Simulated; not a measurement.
# MnCl: a trial structure relaxed, part 2 of 3

Where does MnCl go from the start given, rock salt type (Fm-3m, No. 225)?

DFT PBE, scalar-relativistic, plane waves, PAW.

**3. The relaxation**


input.yaml reads:

```yaml
crystal:
  lattice:
    - [0.0, 2.7036843259, 2.7036843259]
    - [2.7036843259, 0.0, 2.7036843259]
    - [2.7036843259, 2.7036843259, 0.0]
  atoms:
    - { symbol: Mn, position: [0.0, 0.0, 0.0], spin: 4.31 }
    - { symbol: Cl, position: [0.5, 0.5, 0.5] }
basis:
  ecutwfc: 420
kpoints:
  mp_grid: { grid: [18, 18, 18] }
hamiltonian:
  xc: pbe
scf:
  occupations: { method: gaussian, width: 0.1 }
output:
  forces: true
  stress: true
  eigenvalues: true
  populations: true
magnetization:
  spin_polarized: true
relax:
  adjacent_minimum: "off"
  f_tol: 0.01
  max_steps: 80
  cell: { stress_tol: 0.05 }
```

Started as:

```console
dft run input.yaml --threads 1 --pin off --max-ram 2560MiB --backend cpu --events-out ev --progress --plain --runs-dir out
```

Output:

```text
Warning: RAYON_NUM_THREADS=1 ignored (pool sized by the plan → 1); use --threads N
Engine: dft, x86_64-unknown-linux-gnu
Pseudopotentials: kind: paw
Pseudopotential: Mn, paw, valence charge 15, recommended cutoff 420 eV (normal), Mn.paw
Pseudopotential: Cl, paw, valence charge 7, recommended cutoff 420 eV (normal), Cl.paw
Functional definition: PBE
  parameter kappa = 0.804
  parameter beta = 0.06672455060314922
  exchange = pbe_x(kappa = kappa, mu = beta*pi^2/3)
  correlation = pbe_c(beta = beta)
Crystal: 2 atoms, lattice volume = 39.527 Å³
Basis set: ecut = 420 eV, 749 PW (Γ), exchange–correlation on 54×54×54 points (8 copies of the dense FFT grid, shifted against one another)
Bands: 18, of which v1, the nominal top of the filled ones, is band 11 counted from 1 (10 counted from 0)
Symmetry: 48 space group operations
Space group: Fm-3m (ITA 225), of the structure as read, at distance tolerance 3.4e-5 Å
Magnetic group: BNS 225.116 (UNI 1618), of the structure as read, at distance tolerance 3.4e-5 Å
k-points: 195 of 5832
Non-local potential: Mn, projectors of the file, l = 0: 3, l = 1: 2, l = 2: 3, l = 3: 1
Non-local potential: Cl, projectors of the file, l = 0: 2, l = 1: 2, l = 2: 2
PAW form: soft (Blöchl's): semilocal exchange-correlation on the pseudo side does not see the compensation charge
PAW one-centre angular grid: Mn, 590 points (default); XC on 64 Gauss nodes
PAW one-centre angular grid: Cl, 110 points (default); XC on 64 Gauss nodes
Initial density: superposition of atomic densities (chi_scale 0.1, normalization cell, long waves kept (reshape's long-wave potential 0.00 eV rms))
Starting moments: Σ|m| = 4.31 μB on 1 of 2 sites
Initial wavefunctions: pseudopotential atomic-orbital guess
Functional: x = pbe(κ = 0.804, μ = 0.2195149727645171), c = pbe(β = 0.06672455060314922)
SCF iter   1: F=—  HF=-4979.954977 eV  |F-HF|=—  |Δ(HF+E_count)|=         —  Δρ=1.04e-1 (↑1.04e-1 ↓9.35e-2)  dr2=1.61e1  dr2_m=5.30e-2  M=4.044 μB ∫|m|=4.051 μB  β_m=0.30  ethr=3.10e-3  ⟨swp⟩=5.2  Hψ=31705  notcnv=0
Mixer restart at iter 1: flushing history
preconditioner: auto → Kerker (q_TF=auto, 2.474 Å⁻¹)  [metal: Δε(μ)=0.003 eV  Ē_g=10.212 eV  σ=0.100 eV  W_gap=0.02  n_scr=14 (ndim 8)  ℏωp=22.1 eV  f_vac=0.000  D(μ)=3.43/eV (n_scr^D=50)]
spin=Collinear: Kerker preconditioning applied to the charge; magnetization (m = ρ↑ − ρ↓) channel mixes plain (no charge-response kernel on spin).
SCF iter   2: F=—  HF=-4978.694224 eV  |F-HF|=—  |Δ(HF+E_count)|=    1.26e0  Δρ=4.43e-2 (↑4.21e-2 ↓4.43e-2)  dr2=4.18e0  dr2_m=9.86e-3  M=4.138 μB ∫|m|=4.157 μB  β_m=0.41  ethr=3.10e-3  ⟨swp⟩=3.0  Hψ=18622  notcnv=0  defer=389
SCF iter   3: F=—  HF=-4978.327612 eV  |F-HF|=—  |Δ(HF+E_count)|=   3.67e-1  Δρ=1.50e-2 (↑1.40e-2 ↓1.50e-2)  dr2=4.55e-1  dr2_m=1.12e-2  M=4.175 μB ∫|m|=4.206 μB  β_m=0.60  ethr=3.10e-3  ⟨swp⟩=3.3  Hψ=15823  notcnv=0  defer=411
SCF iter   4: F=—  HF=-4978.134855 eV  |F-HF|=—  |Δ(HF+E_count)|=   1.93e-1  Δρ=7.92e-3 (↑7.92e-3 ↓6.50e-3)  dr2=3.78e-2  dr2_m=4.30e-4  M=4.208 μB ∫|m|=4.248 μB  β_m=0.80  ethr=2.07e-3  ⟨swp⟩=2.2  Hψ=13455  notcnv=0  defer=457
SCF iter   5: F=—  HF=-4978.161554 eV  |F-HF|=—  |Δ(HF+E_count)|=         —  Δρ=3.05e-3 (↑1.38e-3 ↓3.05e-3)  dr2=2.65e-3  dr2_m=9.51e-4  M=4.254 μB ∫|m|=4.296 μB  β_m=0.80  ethr=1.72e-4  ⟨swp⟩=2.4  Hψ=14080  notcnv=0  defer=457
Mixer restart at iter 5: flushing history
SCF iter   6: F=—  HF=-4978.163745 eV  |F-HF|=—  |Δ(HF+E_count)|=   2.19e-3  Δρ=1.26e-3 (↑8.94e-4 ↓1.26e-3)  dr2=2.61e-4  dr2_m=3.43e-4  M=4.264 μB ∫|m|=4.306 μB  β_m=0.90  ethr=1.21e-5  ⟨swp⟩=2.7  Hψ=11159  notcnv=0  defer=457
SCF iter   7: F=—  HF=-4978.164181 eV  |F-HF|=—  |Δ(HF+E_count)|=   4.36e-4  Δρ=6.92e-4 (↑6.92e-4 ↓5.19e-4)  dr2=3.95e-4  dr2_m=5.16e-6  M=4.273 μB ∫|m|=4.314 μB  β_m=0.74  ethr=1.19e-6  ⟨swp⟩=2.0  Hψ=10904  notcnv=0  defer=457
SCF iter   8: F=—  HF=-4978.164045 eV  |F-HF|=—  |Δ(HF+E_count)|=   1.36e-4  Δρ=2.06e-4 (↑2.06e-4 ↓1.74e-4)  dr2=2.66e-5  dr2_m=4.20e-7  M=4.272 μB ∫|m|=4.314 μB  β_m=0.86  ethr=1.19e-6  ⟨swp⟩=2.0  Hψ=11041  notcnv=0  defer=457
SCF iter   9: F=—  HF=-4978.164050 eV  |F-HF|=—  |Δ(HF+E_count)|=   5.35e-6  Δρ=6.01e-5 (↑6.01e-5 ↓5.64e-5)  dr2=4.26e-6  dr2_m=2.75e-8  M=4.271 μB ∫|m|=4.313 μB  β_m=0.93  ethr=1.21e-7  ⟨swp⟩=2.0  Hψ=8599  notcnv=0  defer=457
SCF iter  10: F=—  HF=-4978.164051 eV  |F-HF|=—  |Δ(HF+E_count)|=   7.09e-7  Δρ=9.26e-6 (↑9.26e-6 ↓8.53e-6)  dr2=1.00e-7  dr2_m=5.52e-9  M=4.271 μB ∫|m|=4.313 μB  β_m=0.97  ethr=1.94e-8  ⟨swp⟩=2.3  Hψ=9397  notcnv=0  defer=457
SCF iter  11: F=-4978.164051 eV  HF=-4978.164051 eV  |F-HF|=2.42e-9  |Δ(HF+E_count)|=   1.22e-7  Δρ=2.38e-6 (↑1.31e-6 ↓2.38e-6)  dr2=6.06e-9  dr2_m=3.10e-10  M=4.271 μB ∫|m|=4.313 μB  ethr=4.55e-10  ⟨swp⟩=7.0  Hψ=32536  notcnv=0
SCF 1 converged in 11 iterations: F = -4978.164051 eV  dr2 = 6.06e-9
relax step   1: F+E_penalty+E_count = -4978.16405090 eV  Δ(F+E_penalty+E_count) = +0.000e0 eV  max|allowed force component| = 3.155e-30 eV/Å  Δτ_max = 0.0000 Å  P = -3.033 GPa  Ω = 39.527 Å³  (11 SCF iters, dr2 threshold 1.00e-7 eV, accepted)
Crystal: 2 atoms, lattice volume = 37.499 Å³
Basis set: ecut = 420 eV, 725 PW (Γ), exchange–correlation on 54×54×54 points (8 copies of the dense FFT grid, shifted against one another)
Initial density: handed on by an earlier stage of this run
Starting moments: Σ|m| = 4.31 μB on 1 of 2 sites; this step starts from the density that it was given
Initial wavefunctions: those handed on with the density
iter 1 solved again at ethr=1.76e-4 eV; its pass at ethr=3.10e-3 eV (dr2=3.87e-2 eV) is discarded
SCF iter   1: F=—  HF=-4978.197890 eV  |F-HF|=—  |Δ(HF+E_count)|=         —  Δρ=6.94e-3 (↑2.36e-3 ↓6.94e-3)  dr2=3.85e-2  dr2_m=2.97e-3  M=4.191 μB ∫|m|=4.233 μB  β_m=0.30  ethr=1.76e-4  ⟨swp⟩=1.0  Hψ=40018  notcnv=0
preconditioner: auto → Kerker (q_TF=auto, 2.496 Å⁻¹)  [metal: Δε(μ)=0.005 eV  Ē_g=10.750 eV  σ=0.100 eV  W_gap=0.03  n_scr=14 (ndim 8)  ℏωp=22.7 eV  f_vac=0.000  D(μ)=1.52/eV (n_scr^D=14)]
spin=Collinear: Kerker preconditioning applied to the charge; magnetization (m = ρ↑ − ρ↓) channel mixes plain (no charge-response kernel on spin).
SCF iter   2: F=—  HF=-4978.196485 eV  |F-HF|=—  |Δ(HF+E_count)|=   1.40e-3  Δρ=4.26e-3 (↑1.72e-3 ↓4.26e-3)  dr2=1.23e-2  dr2_m=2.15e-3  M=4.193 μB ∫|m|=4.236 μB  β_m=0.47  ethr=1.75e-4  ⟨swp⟩=2.3  Hψ=10038  notcnv=0
SCF iter   3: F=—  HF=-4978.195505 eV  |F-HF|=—  |Δ(HF+E_count)|=   9.81e-4  Δρ=1.57e-3 (↑1.17e-3 ↓1.57e-3)  dr2=1.97e-3  dr2_m=3.91e-4  M=4.189 μB ∫|m|=4.235 μB  β_m=0.60  ethr=5.59e-5  ⟨swp⟩=1.6  Hψ=7842  notcnv=0
SCF iter   4: F=—  HF=-4978.194952 eV  |F-HF|=—  |Δ(HF+E_count)|=   5.53e-4  Δρ=5.44e-4 (↑4.54e-4 ↓5.44e-4)  dr2=1.90e-4  dr2_m=5.58e-6  M=4.189 μB ∫|m|=4.237 μB  β_m=0.80  ethr=8.97e-6  ⟨swp⟩=2.0  Hψ=10115  notcnv=0
SCF iter   5: F=—  HF=-4978.195080 eV  |F-HF|=—  |Δ(HF+E_count)|=   1.28e-4  Δρ=7.07e-5 (↑7.05e-5 ↓7.07e-5)  dr2=6.20e-6  dr2_m=2.40e-7  M=4.191 μB ∫|m|=4.239 μB  β_m=0.89  ethr=8.62e-7  ⟨swp⟩=2.8  Hψ=12110  notcnv=0  defer=1
SCF iter   6: F=—  HF=-4978.195083 eV  |F-HF|=—  |Δ(HF+E_count)|=   2.81e-6  Δρ=3.59e-5 (↑3.59e-5 ↓3.19e-5)  dr2=1.67e-6  dr2_m=1.33e-8  M=4.191 μB ∫|m|=4.240 μB  β_m=0.95  ethr=2.82e-8  ⟨swp⟩=2.5  Hψ=11652  notcnv=0  defer=1
SCF iter   7: F=—  HF=-4978.195083 eV  |F-HF|=—  |Δ(HF+E_count)|=   2.97e-8  Δρ=4.23e-6 (↑4.23e-6 ↓3.74e-6)  dr2=2.08e-8  dr2_m=2.92e-10  M=4.191 μB ∫|m|=4.240 μB  β_m=0.97  ethr=7.58e-9  ⟨swp⟩=1.9  Hψ=8287  notcnv=0  defer=1
SCF iter   8: F=-4978.195083 eV  HF=-4978.195083 eV  |F-HF|=5.90e-10  |Δ(HF+E_count)|=   2.40e-8  Δρ=2.06e-6 (↑2.06e-6 ↓1.81e-6)  dr2=5.17e-9  dr2_m=4.94e-11  M=4.192 μB ∫|m|=4.240 μB  ethr=9.47e-11  ⟨swp⟩=3.5  Hψ=23049  notcnv=0
SCF 2 converged in 8 iterations: F = -4978.195083 eV  dr2 = 5.17e-9
relax step   2: F+E_penalty+E_count = -4978.19508265 eV  Δ(F+E_penalty+E_count) = -3.103e-2 eV  max|allowed force component| = 1.676e-30 eV/Å  Δτ_max = 0.0000 Å  P = -1.671 GPa  Ω = 37.499 Å³  energy of the carried Pulay correction = +4.031e-4 eV  (8 SCF iters, dr2 threshold 2.00e-7 eV, accepted)
Crystal: 2 atoms, lattice volume = 35.279 Å³
Basis set: ecut = 420 eV, 701 PW (Γ), exchange–correlation on 54×54×54 points (8 copies of the dense FFT grid, shifted against one another)
iter 1 solved again at ethr=1.83e-4 eV; its pass at ethr=3.10e-3 eV (dr2=4.03e-2 eV) is discarded
SCF iter   1: F=—  HF=-4978.205516 eV  |F-HF|=—  |Δ(HF+E_count)|=         —  Δρ=7.10e-3 (↑2.55e-3 ↓7.10e-3)  dr2=4.01e-2  dr2_m=2.77e-3  M=4.132 μB ∫|m|=4.175 μB  β_m=0.30  ethr=1.83e-4  ⟨swp⟩=1.0  Hψ=40029  notcnv=0
preconditioner: auto → Kerker (q_TF=auto, 2.522 Å⁻¹)  [metal: Δε(μ)=0.005 eV  Ē_g=11.032 eV  σ=0.100 eV  W_gap=0.03  n_scr=14 (ndim 8)  ℏωp=23.4 eV  f_vac=0.000  D(μ)=1.38/eV (n_scr^D=14)]
spin=Collinear: Kerker preconditioning applied to the charge; magnetization (m = ρ↑ − ρ↓) channel mixes plain (no charge-response kernel on spin).
SCF iter   2: F=—  HF=-4978.204269 eV  |F-HF|=—  |Δ(HF+E_count)|=   1.25e-3  Δρ=4.44e-3 (↑1.81e-3 ↓4.44e-3)  dr2=1.30e-2  dr2_m=2.13e-3  M=4.133 μB ∫|m|=4.177 μB  β_m=0.47  ethr=1.82e-4  ⟨swp⟩=2.2  Hψ=10122  notcnv=0
SCF iter   3: F=—  HF=-4978.203177 eV  |F-HF|=—  |Δ(HF+E_count)|=   1.09e-3  Δρ=1.55e-3 (↑1.27e-3 ↓1.55e-3)  dr2=2.03e-3  dr2_m=3.49e-4  M=4.133 μB ∫|m|=4.179 μB  β_m=0.60  ethr=5.90e-5  ⟨swp⟩=1.6  Hψ=7825  notcnv=0
SCF iter   4: F=—  HF=-4978.202621 eV  |F-HF|=—  |Δ(HF+E_count)|=   5.56e-4  Δρ=4.74e-4 (↑4.70e-4 ↓4.74e-4)  dr2=1.64e-4  dr2_m=2.19e-6  M=4.133 μB ∫|m|=4.181 μB  β_m=0.80  ethr=9.22e-6  ⟨swp⟩=2.0  Hψ=10079  notcnv=0
SCF iter   5: F=—  HF=-4978.202745 eV  |F-HF|=—  |Δ(HF+E_count)|=   1.24e-4  Δρ=1.23e-4 (↑6.21e-5 ↓1.23e-4)  dr2=5.58e-6  dr2_m=1.15e-6  M=4.135 μB ∫|m|=4.183 μB  β_m=0.90  ethr=7.45e-7  ⟨swp⟩=2.9  Hψ=12064  notcnv=0
SCF iter   6: F=—  HF=-4978.202748 eV  |F-HF|=—  |Δ(HF+E_count)|=   3.45e-6  Δρ=5.05e-5 (↑5.05e-5 ↓4.03e-5)  dr2=2.66e-6  dr2_m=2.46e-8  M=4.135 μB ∫|m|=4.183 μB  β_m=0.95  ethr=2.54e-8  ⟨swp⟩=2.0  Hψ=11290  notcnv=0
SCF iter   7: F=—  HF=-4978.202748 eV  |F-HF|=—  |Δ(HF+E_count)|=   1.69e-7  Δρ=1.19e-5 (↑1.19e-5 ↓9.65e-6)  dr2=1.70e-7  dr2_m=2.06e-9  M=4.135 μB ∫|m|=4.183 μB  β_m=0.97  ethr=1.21e-8  ⟨swp⟩=1.8  Hψ=8059  notcnv=0
SCF iter   8: F=-4978.202748 eV  HF=-4978.202748 eV  |F-HF|=2.44e-9  |Δ(HF+E_count)|=   1.29e-8  Δρ=1.31e-6 (↑1.31e-6 ↓1.31e-6)  dr2=2.28e-9  dr2_m=2.82e-11  M=4.135 μB ∫|m|=4.183 μB  ethr=7.74e-10  ⟨swp⟩=3.9  Hψ=24779  notcnv=0
SCF 3 converged in 8 iterations: F = -4978.202748 eV  dr2 = 2.28e-9
relax step   3: F+E_penalty+E_count = -4978.20274830 eV  Δ(F+E_penalty+E_count) = -7.666e-3 eV  max|allowed force component| = 1.104e-29 eV/Å  Δτ_max = 0.0000 Å  P = +0.813 GPa  Ω = 35.279 Å³  energy of the carried Pulay correction = +8.697e-4 eV  (8 SCF iters, dr2 threshold 2.00e-7 eV, accepted)
[... 11 lines left out ...]
relax step   4: F+E_penalty+E_count = -4978.20422102 eV  Δ(F+E_penalty+E_count) = -1.473e-3 eV  max|allowed force component| = 2.367e-30 eV/Å  Δτ_max = 0.0000 Å  P = +0.039 GPa  Ω = 35.882 Å³  energy of the carried Pulay correction = +7.401e-4 eV  (7 SCF iters, dr2 threshold 2.00e-7 eV, accepted)
Basis set: ecut = 420 eV, 725 PW (Γ), exchange–correlation on 50×50×50 points (8 copies of the dense FFT grid, shifted against one another)
Initial wavefunctions: pseudopotential atomic-orbital guess (no wavefunctions were taken with the density)
iter 1 solved again at ethr=2.40e-8 eV; its pass at ethr=3.10e-3 eV (dr2=5.28e-6 eV) is discarded
SCF iter   1: F=—  HF=-4978.203440 eV  |F-HF|=—  |Δ(HF+E_count)|=         —  Δρ=1.10e-4 (↑8.26e-5 ↓1.10e-4)  dr2=5.86e-6  dr2_m=9.43e-7  M=4.150 μB ∫|m|=4.199 μB  β_m=0.65  ethr=2.40e-8  ⟨swp⟩=3.0  Hψ=55347  notcnv=0
preconditioner: auto → none  [metal: Δε(μ)=0.017 eV  Ē_g=10.985 eV  σ=0.100 eV  W_gap=0.10  n_scr=8 (ndim 8)  ℏωp=23.2 eV  f_vac=0.000  D(μ)=1.31/eV (n_scr^D=14)]
SCF iter   2: F=—  HF=-4978.203435 eV  |F-HF|=—  |Δ(HF+E_count)|=   5.08e-6  Δρ=4.56e-5 (↑3.87e-5 ↓4.56e-5)  dr2=1.43e-6  dr2_m=1.08e-7  M=4.150 μB ∫|m|=4.199 μB  β_m=0.49  ethr=2.40e-8  ⟨swp⟩=1.9  Hψ=8469  notcnv=0
SCF iter   3: F=—  HF=-4978.203437 eV  |F-HF|=—  |Δ(HF+E_count)|=   1.91e-6  Δρ=4.17e-5 (↑4.17e-5 ↓1.86e-5)  dr2=3.76e-7  dr2_m=1.69e-7  M=4.150 μB ∫|m|=4.198 μB  β_m=0.46  ethr=6.50e-9  ⟨swp⟩=2.0  Hψ=11429  notcnv=0
SCF iter   4: F=—  HF=-4978.203438 eV  |F-HF|=—  |Δ(HF+E_count)|=   3.44e-7  Δρ=1.88e-5 (↑9.69e-6 ↓1.88e-5)  dr2=9.92e-8  dr2_m=5.32e-8  M=4.150 μB ∫|m|=4.198 μB  β_m=0.73  ethr=1.71e-9  ⟨swp⟩=1.7  Hψ=8050  notcnv=0
SCF iter   5: F=—  HF=-4978.203439 eV  |F-HF|=—  |Δ(HF+E_count)|=   1.08e-6  Δρ=1.24e-5 (↑1.24e-5 ↓8.36e-6)  dr2=4.48e-8  dr2_m=2.63e-8  M=4.150 μB ∫|m|=4.198 μB  β_m=0.73  ethr=4.51e-10  ⟨swp⟩=2.0  Hψ=11451  notcnv=0
SCF iter   6: F=—  HF=-4978.203439 eV  |F-HF|=—  |Δ(HF+E_count)|=   9.24e-8  Δρ=4.35e-6 (↑4.35e-6 ↓3.94e-6)  dr2=2.66e-8  dr2_m=2.45e-10  M=4.150 μB ∫|m|=4.198 μB  β_m=0.75  ethr=2.04e-10  ⟨swp⟩=2.0  Hψ=11072  notcnv=0
SCF iter   7: F=—  HF=-4978.203439 eV  |F-HF|=—  |Δ(HF+E_count)|=   4.20e-8  Δρ=6.31e-7 (↑6.31e-7 ↓4.88e-7)  dr2=4.70e-10  dr2_m=7.69e-12  M=4.150 μB ∫|m|=4.198 μB  β_m=0.87  ethr=1.21e-10  ⟨swp⟩=2.2  Hψ=11025  notcnv=0
SCF iter   8: F=—  HF=-4978.203439 eV  |F-HF|=—  |Δ(HF+E_count)|=  8.15e-10  Δρ=5.95e-8 (↑5.95e-8 ↓3.36e-8)  dr2=5.19e-13  dr2_m=5.89e-13  M=4.150 μB ∫|m|=4.198 μB  β_m=0.94  ethr=2.14e-12  ⟨swp⟩=2.0  Hψ=11026  notcnv=0
SCF iter   9: F=-4978.203439 eV  HF=-4978.203439 eV  |F-HF|=1.00e-11  |Δ(HF+E_count)|=  6.37e-12  Δρ=1.20e-7 (↑5.49e-8 ↓1.20e-7)  dr2=1.12e-11  dr2_m=4.50e-13  M=4.150 μB ∫|m|=4.198 μB  ethr=1.00e-12  ⟨swp⟩=3.1  Hψ=24305  notcnv=0
SCF 5 converged in 9 iterations: F = -4978.203439 eV  dr2 = 1.12e-11
relax step   5: F+E_penalty+E_count = -4978.20343878 eV  Δ(F+E_penalty+E_count) = +7.822e-4 eV  max|allowed force component| = 2.597e-30 eV/Å  Δτ_max = 0.0000 Å  P = +0.041 GPa  Ω = 35.882 Å³  stress off target by 4.13e-2 GPa  SCF on the basis re-selected at this cell (its energy is not comparable with the rows above)  (9 SCF iters)
basis re-selected at this cell: Δ(F+E_penalty+E_count) = +7.822e-4 eV, ΔP = +0.002 GPa vs the last step (what re-selecting the basis moved, of the pressure what is left beyond the Pulay correction that the steps carried, after the strain that the cell walked since its last selection, with what the two solves' SCF thresholds leave and, on support functions, any second-order correction that the steps lacked; it is no measure of the basis error at this ecutwfc). The dense FFT grid was sized anew with the basis: this SCF ran on 25×25×25 points, the steps before it on 27×27×27, so part of this shift can come from that change (see relax.cell in the input reference). This SCF's stress stands 4.13e-2 GPa from its target on what of the cell is left free (relax.cell.stress_tol is 5.00e-2 GPa) and its largest allowed force component is 2.60e-30 eV/Å (relax.f_tol is 1.00e-2 eV/Å): within both
SCF converged after 9 iterations
Magnetization: 4.1497 μB (13.0749 up, 8.9251 down)
Absolute magnetization: 4.1981 μB (∫|ρ↑−ρ↓|, with the PAW one-centre terms)
Spin contamination: 0.0501 ħ² per cell (⟨S²⟩ above its minimum at these occupations)
Per-site moments (μB) at R_I (Å): [(3.8340128988999385, 1.0798769026230846), (0.08637234013384487, 1.0798769026230846)]
Free energy (F): -4978.203439 eV
Harris-Foulkes:  -4978.203439 eV  (|F-HF|=1.00e-11)
Internal energy: -4978.196863 eV  (E = F + TS)
E sigma→0 (E₀):  -4978.200151 eV
Entropy (-TS):   -0.006575 eV (-3.288 meV/atom)
Fermi energy:    11.589174 eV
--- Per-component energies (eV) ---
  E_band       = -289.677601
  E_kinetic    = 466.831165
  E_local      = -2534.834524  (includes V_loc(G=0)·N_el)
  E_nonlocal   = 284.627927
  E_hartree    = 1035.484532
  E_xc         = -217.883063
  E_vxc        = -263.677567  (∫ρ·V_xc dr)
  E_paw        = -1970.233329  (= ΣΔE_a)
  E_vpaw       = -313.593948  (= ΣTr[D̂ρ^β])
  E_aug_tail   = 0.000081  (compensation charges beyond the density's cutoff)
  E_ewald      = -2042.189650
  E_smearing   = -0.006575  (= −TS)
  E_closure    = -0.000000  (closes the sum)
  Σ components = -4978.203439   (vs F -4978.203439, Δ=0.00e0)
--- Forces (eV/Å), atoms counted from 1 ---
  atom   1  Mn    -0.00000000    -0.00000000     0.00000000
  atom   2  Cl     0.00000000    -0.00000000    -0.00000000
  max |Σ_I F_I| component: 3.22e-30 eV/Å
--- Stress (GPa, compression-positive) ---
        0.041308       0.000000       0.000000
        0.000000       0.041308       0.000000
        0.000000       0.000000       0.041308
  P = ⅓ Tr σ = 0.0413 GPa (0.413 kbar)
--- Band table (eV; the first three rows and the last of 390) ---
  k-point 0 ↑: bands = ["-69.9485", "-38.7597", "-38.7597", "-38.7597", "-7.7009", "5.6575", "5.6575", "5.6575", "8.1472", "8.1472", "8.2378", "8.2378", "8.2378", "9.8658", "18.8946", "18.8946", "18.8946", "21.0346"]
  k-point 1 ↑: bands = ["-69.9485", "-38.7600", "-38.7597", "-38.7597", "-7.6827", "5.4817", "5.5974", "5.5974", "8.2114", "8.2114", "8.2683", "8.2683", "8.2684", "10.0388", "18.5593", "18.8787", "18.8787", "21.0386"]
  k-point 2 ↑: bands = ["-69.9485", "-38.7607", "-38.7598", "-38.7598", "-7.6297", "5.0427", "5.4409", "5.4409", "8.2888", "8.2888", "8.3345", "8.4484", "8.4484", "10.4915", "17.8936", "18.7550", "18.7550", "20.3777"]
  k-point 194 ↓: bands = ["-65.8206", "-34.7143", "-34.7132", "-34.7109", "-6.7944", "3.6950", "3.9637", "4.3363", "11.3616", "11.8337", "12.3354", "12.5358", "12.6390", "14.8636", "17.0668", "17.1409", "17.5028", "22.9416"]
--- Relaxed structure (4 steps of the walk, 4 accepted, 1 SCFs on fresh bases) ---
  F+E_penalty+E_count = -4978.20343878 eV   max|allowed force component| = 2.597e-30 eV/Å   (the final SCF, on the basis selected at the relaxed cell)
  cell:  # Å, volume = 35.8824 Å³
    - [3.3756838543986994e-34, 2.617883400298387, 2.617883400298387]
    - [2.617883400298387, 1.1018742138531341e-33, 2.617883400298387]
    - [2.617883400298387, 2.617883400298387, 1.2738430082239067e-35]
  atoms:
    - { symbol: Mn, position: [-7.049151988181253e-36, 5.5651199906694456e-36, 1.1501247980716339e-35] }
    - { symbol: Cl, position: [0.5, 0.5, 0.5] }
--- Löwdin populations: 2 sites ---
  site symbol       q [e]    m [muB]
     0     Mn     14.3628     4.0860
     1     Cl      7.4182     0.1136
  spilling = 0.009954 (of n_electrons = 22.000000)
```

Run time: 44 s. Hardware: 1 thread of Intel Xeon 6975P-C (Granite Rapids), shared host; peak memory 0.55 GiB.

The steps of the relaxation:

| step | energy from step 1 (eV/cell) | largest force component (eV/Å) | pressure (GPa) | volume (Å³) |
| --- | --- | --- | --- | --- |
| 1 | 0.0000 | 0.0000 | -3.03 | 39.53 |
| 2 | -0.0310 | 0.0000 | -1.67 | 37.50 |
| 3 | -0.0387 | 0.0000 | 0.81 | 35.28 |
| 4 | -0.0402 | 0.0000 | 0.04 | 35.88 |
| 5 | -0.0394 | 0.0000 | 0.04 | 35.88 |

Step 1 is the start. Step 5 repeats the geometry before it on a plane-wave basis chosen anew for that cell, so its energy need not be comparable with the rows above.

Lengths and angles in the start's conventional setting:

|  | before | after | change |
| --- | --- | --- | --- |
| a (Å) | 5.407 | 5.236 | -3.2 % |
| b (Å) | 5.407 | 5.236 | -3.2 % |
| c (Å) | 5.407 | 5.236 | -3.2 % |
| volume (Å³/atom) | 19.76 | 17.94 | -9.2 % |
| shortest distance (Å) | 2.704 | 2.618 | -3.2 % |
| space group (0.01 Å) | Fm-3m | Fm-3m | same |

Forces and stress were held to the start's 48 operations: a distortion of lower symmetry was not tested.

Per atom:

| atom | moment in the atom's sphere (μB) | Löwdin electrons |
| --- | --- | --- |
| Mn1 | 3.83 | 14.36 |
| Cl2 | 0.09 | 7.42 |

The Löwdin counts miss 0.22 of the 22 electrons, which the atomic orbitals do not span, so they are no charges.

(Part 2 of 3 ends here.)
